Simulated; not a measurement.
# B2O: a trial structure relaxed, part 2 of 3

Aim: relax B2O from this start, anti-cadmium chloride type (R-3m, No. 166), and see where it ends.

DFT PBE, scalar-relativistic, plane waves, PAW. The steps go on from the part before.

## (4) Rough relaxation on the coarse mesh (candidate A)

input.yaml reads:

```yaml
crystal:
  lattice:
    - [1.2478939544, 0.7204719105, 3.722276936]
    - [-1.2478939544, 0.7204719105, 3.722276936]
    - [0.0, -1.440943821, 3.722276936]
  atoms:
    - { symbol: B, position: [0.7817337005, 0.7817337005, 0.7817337005] }
    - { symbol: B, position: [0.2182662995, 0.2182662995, 0.2182662995] }
    - { symbol: O, position: [0.0, 0.0, 0.0] }
basis:
  ecutwfc: 420
kpoints:
  mp_grid: { grid: [12, 12, 12] }
hamiltonian:
  xc: pbe
scf:
  occupations: { method: gaussian, width: 0.1 }
  lower_state_search: "off"
output:
  forces: true
  stress: true
  eigenvalues: true
relax:
  adjacent_minimum: "off"
  f_tol: 0.04
  max_steps: 70
  cell: { stress_tol: 0.4 }
```

The run is started by

```
$ dft run input.yaml --threads 1 --pin off --max-ram 2560MiB --backend cpu --events-out ev --progress --plain --runs-dir out
```

The log of the run:

```text
Warning: RAYON_NUM_THREADS=1 ignored (pool sized by the plan → 1); use --threads N
basis.fft_grid_basis auto: the FFT boxes are laid along the combinations [[1, 0, -1], [0, 1, -1], [0, 0, 1]] of the cell's own vectors, 2.496, 2.496 and 3.991 Å long. The dense box has 18×18×27 points. Along the cell's own vectors, as sized, it would have 27×27×27, 2.25 times as many. Of the 12 symmetry operations that the crystal satisfies within crystal.symmetry.tolerance (time reversal apart; of a slab, those that keep its plane) the dense box along the cell's own vectors carries 12, and the one as laid loses 8 of those. basis.fft_grid_basis: typed keeps the cell's own vectors: state it where this run's energies or levels are differenced outside the engine with another run's, or held beside a run that keeps those vectors.
Engine: dft, x86_64-unknown-linux-gnu
Pseudopotentials: kind: paw
Pseudopotential: B, paw, valence charge 3, recommended cutoff 420 eV (normal), B.paw
Pseudopotential: O, paw, valence charge 6, recommended cutoff 420 eV (normal), O.paw
Functional definition: PBE
  parameter kappa = 0.804
  parameter beta = 0.06672455060314922
  exchange = pbe_x(kappa = kappa, mu = beta*pi^2/3)
  correlation = pbe_c(beta = beta)
Crystal: 3 atoms, lattice volume = 20.080 Å³
Basis set: ecut = 420 eV, 379 PW (Γ), FFT grids on a1−a3, a2−a3, a3, exchange–correlation on 36×36×54 points (8 copies of the dense FFT grid, shifted against one another)
Bands: 10, of which v1, the nominal top of the filled ones, is band 6 counted from 1 (5 counted from 0)
Symmetry: 12 space group operations
Space group: R-3m (ITA 166), of the structure as read, at distance tolerance 2.7e-5 Å
k-points: 189 of 1728
Non-local potential: B, projectors of the file, l = 0: 2, l = 1: 2, l = 2: 1
Non-local potential: O, projectors of the file, l = 0: 2, l = 1: 2, l = 2: 1
PAW form: soft (Blöchl's): semilocal exchange-correlation on the pseudo side does not see the compensation charge
PAW one-centre angular grid: B, 110 points (default); XC on 64 Gauss nodes
PAW one-centre angular grid: O, 110 points (default); XC on 64 Gauss nodes
Initial density: superposition of atomic densities (neutral atoms: chi_scale 0, normalization atom), corrected by the library's trained network
Initial wavefunctions: pseudopotential atomic-orbital guess
Functional: x = pbe(κ = 0.804, μ = 0.2195149727645171), c = pbe(β = 0.06672455060314922)
SCF iter   1: F=—  HF=-874.418271 eV  |F-HF|=—  |Δ(HF+E_count)|=         —  Δρ=1.31e-2  dr2=1.61e-2  ethr=1.77e-3  ⟨swp⟩=5.0  Hψ=11238  notcnv=0
preconditioner: auto → none  [metal: Δε(μ)=0.021 eV  Ē_g=13.568 eV  σ=0.100 eV  W_gap=0.12  n_scr=2 (ndim 8)  ℏωp=28.7 eV  f_vac=0.000  D(μ)=0.78/eV (n_scr^D=2)  sad-step TF]
SCF iter   2: F=—  HF=-874.415873 eV  |F-HF|=—  |Δ(HF+E_count)|=   2.40e-3  Δρ=7.28e-3  dr2=5.89e-3  ethr=1.34e-4  ⟨swp⟩=1.0  Hψ=3402  notcnv=0
SCF iter   3: F=—  HF=-874.414548 eV  |F-HF|=—  |Δ(HF+E_count)|=   1.32e-3  Δρ=3.88e-4  dr2=3.47e-5  ethr=4.91e-5  ⟨swp⟩=2.4  Hψ=2678  notcnv=0
SCF iter   4: F=—  HF=-874.414527 eV  |F-HF|=—  |Δ(HF+E_count)|=   2.10e-5  Δρ=5.00e-5  dr2=3.61e-7  ethr=2.89e-7  ⟨swp⟩=2.2  Hψ=2448  notcnv=0
iter 5 did not close the SCF: its close was put off for the readings that it lacked (scf_convergence_deferred on its scf_iter line)
SCF iter   5: F=-874.414527 eV  HF=-874.414527 eV  |F-HF|=6.01e-10  |Δ(HF+E_count)|=   1.07e-7  Δρ=3.77e-6  dr2=8.33e-10  ethr=3.00e-9  ⟨swp⟩=2.4  Hψ=2807  notcnv=0
SCF iter   6: F=-874.414527 eV  HF=-874.414527 eV  |F-HF|=9.44e-12  |Δ(HF+E_count)|=  8.30e-10  Δρ=5.04e-7  dr2=2.36e-11  ethr=6.94e-12  ⟨swp⟩=2.0  Hψ=6332  notcnv=0
SCF 1 converged in 6 iterations: F = -874.414527 eV  dr2 = 2.36e-11
relax step   1: F+E_penalty+E_count = -874.41452741 eV  Δ(F+E_penalty+E_count) = +0.000e0 eV  max|allowed force component| = 5.405e-2 eV/Å  Δτ_max = 0.0000 Å  P = -0.395 GPa  Ω = 20.080 Å³  (6 SCF iters, dr2 threshold 1.00e-7 eV, accepted)
Crystal: 3 atoms, lattice volume = 20.032 Å³
Basis set: ecut = 420 eV, 367 PW (Γ), FFT grids on a1−a3, a2−a3, a3, exchange–correlation on 36×36×54 points (8 copies of the dense FFT grid, shifted against one another)
Initial density: handed on by an earlier stage of this run
Initial wavefunctions: those handed on with the density
iter 1 solved again at ethr=6.70e-7 eV; its pass at ethr=3.10e-3 eV (dr2=8.04e-5 eV) is discarded
SCF iter   1: F=—  HF=-874.415062 eV  |F-HF|=—  |Δ(HF+E_count)|=         —  Δρ=1.16e-3  dr2=1.02e-4  ethr=6.70e-7  ⟨swp⟩=2.0  Hψ=13767  notcnv=0
preconditioner: auto → none  [metal: Δε(μ)=0.022 eV  Ē_g=13.571 eV  σ=0.100 eV  W_gap=0.12  n_scr=2 (ndim 8)  ℏωp=28.7 eV  f_vac=0.000  D(μ)=0.76/eV (n_scr^D=2)]
SCF iter   2: F=—  HF=-874.415023 eV  |F-HF|=—  |Δ(HF+E_count)|=   3.91e-5  Δρ=5.09e-4  dr2=1.87e-5  ethr=6.70e-7  ⟨swp⟩=1.0  Hψ=1921  notcnv=0
iter 3 did not close the SCF: its close was put off for the readings that it lacked (scf_convergence_deferred on its scf_iter line)
SCF iter   3: F=-874.415019 eV  HF=-874.415019 eV  |F-HF|=1.05e-7  |Δ(HF+E_count)|=   3.71e-6  Δρ=4.04e-5  dr2=1.94e-7  ethr=1.55e-7  ⟨swp⟩=1.5  Hψ=2339  notcnv=0
iter 4 did not close the SCF: its close was put off for the readings that it lacked (scf_convergence_deferred on its scf_iter line)
SCF iter   4: F=-874.415019 eV  HF=-874.415019 eV  |F-HF|=5.27e-9  |Δ(HF+E_count)|=   4.37e-8  Δρ=5.83e-6  dr2=8.16e-9  ethr=1.62e-9  ⟨swp⟩=2.3  Hψ=2697  notcnv=0
iter 5 did not close the SCF: its close was put off for the readings that it lacked (scf_convergence_deferred on its scf_iter line)
SCF iter   5: F=-874.415019 eV  HF=-874.415019 eV  |F-HF|=5.23e-12  |Δ(HF+E_count)|=   2.30e-9  Δρ=1.41e-6  dr2=8.49e-11  ethr=6.80e-11  ⟨swp⟩=2.4  Hψ=2779  notcnv=0
SCF iter   6: F=-874.415019 eV  HF=-874.415019 eV  |F-HF|=1.59e-12  |Δ(HF+E_count)|=  1.32e-11  Δρ=1.77e-7  dr2=2.13e-12  ethr=1.00e-12  ⟨swp⟩=1.0  Hψ=5064  notcnv=0
SCF 2 converged in 6 iterations: F = -874.415019 eV  dr2 = 2.13e-12
relax step   2: F+E_penalty+E_count = -874.41501918 eV  Δ(F+E_penalty+E_count) = -4.918e-4 eV  max|allowed force component| = 4.712e-2 eV/Å  Δτ_max = 0.0009 Å  P = -0.451 GPa  Ω = 20.032 Å³  energy of the carried Pulay correction = +2.175e-4 eV  (6 SCF iters, dr2 threshold 3.00e-7 eV, accepted)
Crystal: 3 atoms, lattice volume = 20.037 Å³
iter 1 solved again at ethr=2.95e-7 eV; its pass at ethr=3.10e-3 eV (dr2=3.54e-5 eV) is discarded
SCF iter   1: F=—  HF=-874.415363 eV  |F-HF|=—  |Δ(HF+E_count)|=         —  Δρ=5.30e-4  dr2=3.89e-5  ethr=2.95e-7  ⟨swp⟩=2.1  Hψ=13201  notcnv=0
preconditioner: auto → none  [metal: Δε(μ)=0.034 eV  Ē_g=13.570 eV  σ=0.100 eV  W_gap=0.19  n_scr=2 (ndim 8)  ℏωp=28.7 eV  f_vac=0.000  D(μ)=0.78/eV (n_scr^D=2)]
SCF iter   2: F=—  HF=-874.415336 eV  |F-HF|=—  |Δ(HF+E_count)|=   2.66e-5  Δρ=2.40e-4  dr2=7.53e-6  ethr=2.95e-7  ⟨swp⟩=1.0  Hψ=1890  notcnv=0
iter 3 did not close the SCF: its close was put off for the readings that it lacked (scf_convergence_deferred on its scf_iter line)
SCF iter   3: F=-874.415334 eV  HF=-874.415334 eV  |F-HF|=4.41e-8  |Δ(HF+E_count)|=   1.99e-6  Δρ=1.90e-5  dr2=7.42e-8  ethr=6.27e-8  ⟨swp⟩=1.1  Hψ=1931  notcnv=0
iter 4 did not close the SCF: its close was put off for the readings that it lacked (scf_convergence_deferred on its scf_iter line)
SCF iter   4: F=-874.415334 eV  HF=-874.415334 eV  |F-HF|=4.86e-9  |Δ(HF+E_count)|=   4.20e-8  Δρ=5.74e-6  dr2=6.49e-9  ethr=6.18e-10  ⟨swp⟩=2.6  Hψ=2899  notcnv=0
iter 5 did not close the SCF: its close was put off for the readings that it lacked (scf_convergence_deferred on its scf_iter line)
SCF iter   5: F=-874.415334 eV  HF=-874.415334 eV  |F-HF|=1.68e-11  |Δ(HF+E_count)|=  9.87e-10  Δρ=1.13e-6  dr2=8.05e-11  ethr=5.41e-11  ⟨swp⟩=2.1  Hψ=2357  notcnv=0
SCF iter   6: F=-874.415334 eV  HF=-874.415334 eV  |F-HF|=1.36e-12  |Δ(HF+E_count)|=  5.23e-12  Δρ=1.31e-7  dr2=7.76e-13  ethr=1.00e-12  ⟨swp⟩=1.0  Hψ=5436  notcnv=0
SCF 3 converged in 6 iterations: F = -874.415334 eV  dr2 = 7.76e-13
relax step   3: F+E_penalty+E_count = -874.41533436 eV  Δ(F+E_penalty+E_count) = -3.152e-4 eV  max|allowed force component| = 3.511e-2 eV/Å  Δτ_max = 0.0002 Å  P = -0.295 GPa  Ω = 20.037 Å³  energy of the carried Pulay correction = +1.958e-4 eV  (6 SCF iters, dr2 threshold 3.00e-7 eV, accepted)
Crystal: 3 atoms, lattice volume = 20.003 Å³
iter 1 solved again at ethr=3.67e-7 eV; its pass at ethr=3.10e-3 eV (dr2=4.40e-5 eV) is discarded
SCF iter   1: F=—  HF=-874.415592 eV  |F-HF|=—  |Δ(HF+E_count)|=         —  Δρ=2.99e-4  dr2=4.24e-5  ethr=3.67e-7  ⟨swp⟩=1.0  Hψ=12059  notcnv=0
preconditioner: auto → none  [metal: Δε(μ)=0.034 eV  Ē_g=13.592 eV  σ=0.100 eV  W_gap=0.18  n_scr=2 (ndim 8)  ℏωp=28.8 eV  f_vac=0.000  D(μ)=0.78/eV (n_scr^D=2)]
SCF iter   2: F=—  HF=-874.415562 eV  |F-HF|=—  |Δ(HF+E_count)|=   2.99e-5  Δρ=1.50e-4  dr2=8.18e-6  ethr=3.53e-7  ⟨swp⟩=1.6  Hψ=2228  notcnv=0
iter 3 did not close the SCF: its close was put off for the readings that it lacked (scf_convergence_deferred on its scf_iter line)
SCF iter   3: F=-874.415560 eV  HF=-874.415560 eV  |F-HF|=5.08e-8  |Δ(HF+E_count)|=   2.26e-6  Δρ=2.01e-5  dr2=9.64e-8  ethr=6.81e-8  ⟨swp⟩=1.9  Hψ=2229  notcnv=0
iter 4 did not close the SCF: its close was put off for the readings that it lacked (scf_convergence_deferred on its scf_iter line)
SCF iter   4: F=-874.415560 eV  HF=-874.415560 eV  |F-HF|=8.61e-10  |Δ(HF+E_count)|=   1.52e-8  Δρ=4.10e-6  dr2=1.20e-9  ethr=8.03e-10  ⟨swp⟩=2.3  Hψ=2755  notcnv=0
iter 5 did not close the SCF: its close was put off for the readings that it lacked (scf_convergence_deferred on its scf_iter line)
SCF iter   5: F=-874.415560 eV  HF=-874.415560 eV  |F-HF|=1.14e-12  |Δ(HF+E_count)|=  9.84e-10  Δρ=5.22e-7  dr2=2.48e-11  ethr=1.00e-11  ⟨swp⟩=2.7  Hψ=3062  notcnv=0
SCF iter   6: F=-874.415560 eV  HF=-874.415560 eV  |F-HF|=2.27e-13  |Δ(HF+E_count)|=  1.23e-11  Δρ=2.68e-8  dr2=6.48e-14  ethr=1.00e-12  ⟨swp⟩=1.0  Hψ=4536  notcnv=0
SCF 4 converged in 6 iterations: F = -874.415560 eV  dr2 = 6.48e-14
relax step   4: F+E_penalty+E_count = -874.41556001 eV  Δ(F+E_penalty+E_count) = -2.256e-4 eV  max|allowed force component| = 6.552e-4 eV/Å  Δτ_max = 0.0013 Å  P = +0.016 GPa  Ω = 20.003 Å³  energy of the carried Pulay correction = +3.480e-4 eV  (6 SCF iters, dr2 threshold 3.00e-7 eV, accepted)
Initial wavefunctions: pseudopotential atomic-orbital guess (no wavefunctions were taken with the density)
iter 1 solved again at ethr=2.68e-8 eV; its pass at ethr=3.10e-3 eV (dr2=3.22e-6 eV) is discarded
SCF iter   1: F=—  HF=-874.415184 eV  |F-HF|=—  |Δ(HF+E_count)|=         —  Δρ=5.72e-5  dr2=5.90e-8  ethr=2.68e-8  ⟨swp⟩=2.8  Hψ=16500  notcnv=0
preconditioner: auto → none  [metal: Δε(μ)=0.003 eV  Ē_g=13.596 eV  σ=0.100 eV  W_gap=0.02  n_scr=2 (ndim 8)  ℏωp=28.8 eV  f_vac=0.000  D(μ)=0.78/eV (n_scr^D=2)]
SCF iter   2: F=—  HF=-874.415167 eV  |F-HF|=—  |Δ(HF+E_count)|=   1.69e-5  Δρ=2.75e-5  dr2=1.14e-8  ethr=4.92e-10  ⟨swp⟩=2.5  Hψ=2992  notcnv=0
iter 3 did not close the SCF: its close was put off for the readings that it lacked (scf_convergence_deferred on its scf_iter line)
SCF iter   3: F=-874.415167 eV  HF=-874.415167 eV  |F-HF|=2.66e-9  |Δ(HF+E_count)|=   2.39e-7  Δρ=2.93e-6  dr2=2.09e-10  ethr=9.54e-11  ⟨swp⟩=2.1  Hψ=2863  notcnv=0
iter 4 did not close the SCF: its close was put off for the readings that it lacked (scf_convergence_deferred on its scf_iter line)
SCF iter   4: F=-874.415167 eV  HF=-874.415167 eV  |F-HF|=2.49e-11  |Δ(HF+E_count)|=   2.68e-9  Δρ=3.88e-7  dr2=6.05e-12  ethr=1.75e-12  ⟨swp⟩=2.1  Hψ=2990  notcnv=0
iter 5 did not close the SCF: its close was put off for the readings that it lacked (scf_convergence_deferred on its scf_iter line)
SCF iter   5: F=-874.415167 eV  HF=-874.415167 eV  |F-HF|=2.27e-13  |Δ(HF+E_count)|=  2.54e-11  Δρ=4.26e-8  dr2=2.23e-13  ethr=1.00e-12  ⟨swp⟩=1.0  Hψ=1890  notcnv=0
iter 6 did not close the SCF: its close was put off for the readings that it lacked (scf_convergence_deferred on its scf_iter line)
SCF iter   6: F=-874.415167 eV  HF=-874.415167 eV  |F-HF|=1.14e-13  |Δ(HF+E_count)|=  1.14e-13  Δρ=5.18e-9  dr2=2.21e-15  ethr=1.00e-12  ⟨swp⟩=1.0  Hψ=1890  notcnv=0
SCF iter   7: F=-874.415167 eV  HF=-874.415167 eV  |F-HF|=0.00e0  |Δ(HF+E_count)|=  3.41e-13  Δρ=9.04e-10  dr2=1.61e-16  ethr=1.00e-12  ⟨swp⟩=1.0  Hψ=4536  notcnv=0
SCF 5 converged in 7 iterations: F = -874.415167 eV  dr2 = 1.61e-16
relax step   5: F+E_penalty+E_count = -874.41516743 eV  Δ(F+E_penalty+E_count) = +3.926e-4 eV  max|allowed force component| = 4.982e-4 eV/Å  Δτ_max = 0.0000 Å  P = -0.014 GPa  Ω = 20.003 Å³  stress off target by 5.18e-2 GPa  SCF on the basis re-selected at this cell (its energy is not comparable with the rows above)  (7 SCF iters)
basis re-selected at this cell: Δ(F+E_penalty+E_count) = +3.926e-4 eV, ΔP = -0.030 GPa vs the last step (what re-selecting the basis moved, of the pressure what is left beyond the Pulay correction that the steps carried, after the strain that the cell walked since its last selection, with what the two solves' SCF thresholds leave and, on support functions, any second-order correction that the steps lacked; it is no measure of the basis error at this ecutwfc). This SCF's stress stands 5.18e-2 GPa from its target on what of the cell is left free (relax.cell.stress_tol is 4.00e-1 GPa) and its largest allowed force component is 4.98e-4 eV/Å (relax.f_tol is 4.00e-2 eV/Å): within both
SCF converged after 7 iterations
Free energy (F): -874.415167 eV
Harris-Foulkes:  -874.415167 eV  (|F-HF|=0.00e0)
Internal energy: -874.411278 eV  (E = F + TS)
E sigma→0 (E₀):  -874.413223 eV
Entropy (-TS):   -0.003889 eV (-1.296 meV/atom)
Fermi energy:    11.565286 eV
--- Per-component energies (eV) ---
  E_band       = 32.178239
  E_kinetic    = 264.343775
  E_local      = -317.835150  (includes V_loc(G=0)·N_el)
  E_nonlocal   = 72.836286
  E_hartree    = 110.495964
  E_xc         = -136.194949
  E_vxc        = -168.257133  (∫ρ·V_xc dr)
  E_paw        = -314.123225  (= ΣΔE_a)
  E_vpaw       = -39.903765  (= ΣTr[D̂ρ^β])
  E_aug_tail   = 0.002298  (compensation charges beyond the density's cutoff)
  E_ewald      = -553.936278
  E_smearing   = -0.003889  (= −TS)
  E_closure    = -0.000000  (closes the sum)
  Σ components = -874.415167   (vs F -874.415167, Δ=0.00e0)
--- Forces (eV/Å), atoms counted from 1 ---
  atom   1  B     -0.00000000     0.00000000     0.00049819
  atom   2  B      0.00000000    -0.00000000    -0.00049819
  atom   3  O     -0.00000000     0.00000000    -0.00000000
  max |Σ_I F_I| component: 6.48e-17 eV/Å
--- Stress (GPa, compression-positive) ---
        0.004848      -0.000000      -0.000000
       -0.000000       0.004848       0.000000
       -0.000000       0.000000      -0.051835
  P = ⅓ Tr σ = -0.0140 GPa (-0.140 kbar)
--- Band table (eV; the first three rows and the last of 189) ---
  k-point 0: bands = ["-11.3639", "-0.5758", "1.2171", "8.7088", "8.7088", "15.1412", "16.3755", "16.3755", "17.0892", "21.1247"]
  k-point 1: bands = ["-11.2288", "-0.4980", "1.4373", "8.0455", "8.5902", "15.5305", "15.6210", "16.0005", "17.0671", "21.0517"]
  k-point 2: bands = ["-10.8363", "-0.2446", "2.0431", "6.5400", "8.2841", "13.7909", "15.1442", "16.3483", "16.8556", "20.6859"]
  k-point 188: bands = ["-11.0355", "-3.7309", "6.9583", "8.5614", "8.5614", "11.2570", "17.3978", "17.3978", "19.2233", "20.0876"]
--- Relaxed structure (4 steps of the walk, 4 accepted, 1 SCFs on fresh bases) ---
  F+E_penalty+E_count = -874.41516743 eV   max|allowed force component| = 4.982e-4 eV/Å   (the final SCF, on the basis selected at the relaxed cell)
  cell:  # Å, volume = 20.0033 Å³
    - [1.2445608522002052, 0.7185475430406585, 3.728024201538112]
    - [-1.2445608522002052, 0.7185475430406585, 3.728024201538112]
    - [-1.2404784559064422e-33, -1.437095086081317, 3.728024201538112]
  atoms:
    - { symbol: B, position: [0.78152123092852, 0.78152123092852, 0.78152123092852] }
    - { symbol: B, position: [0.21847876907148006, 0.21847876907148006, 0.21847876907148006] }
    - { symbol: O, position: [-2.4272826174387373e-21, -2.427282617438748e-21, -2.427282617438685e-21] }
```

Run time: 7.4 s. Hardware: 1 thread of Intel Xeon 6975P-C (Granite Rapids), shared host; peak memory 0.39 GiB.

The steps of the relaxation:

```
step  E - E(step 1) (eV/cell)  largest force component (eV/Å)  pressure (GPa)  volume (Å³)
   1                   0.0000                          0.0541           -0.40        20.08
   2                  -0.0005                          0.0471           -0.45        20.03
   3                  -0.0008                          0.0351           -0.29        20.04
   4                  -0.0010                          0.0007            0.02        20.00
   5                  -0.0006                          0.0005           -0.01        20.00
```

Step 1 is the start. Step 5 repeats the geometry before it on a plane-wave basis chosen anew for that cell, so its energy need not be comparable with the rows above.

Lengths and angles in the start's conventional setting:

|  | before | after | change |
| --- | --- | --- | --- |
| a (Å) | 2.496 | 2.489 | -0.3 % |
| b (Å) | 2.496 | 2.489 | -0.3 % |
| c (Å) | 11.167 | 11.184 | +0.2 % |
| volume (Å³/atom) | 6.69 | 6.67 | -0.4 % |
| shortest distance (Å) | 1.845 | 1.846 | +0.1 % |
| space group (0.01 Å) | R-3m | R-3m | same |

Forces and stress were held to the start's 12 operations: a distortion of lower symmetry was not tested.

(Part 2 of 3 ends here.)
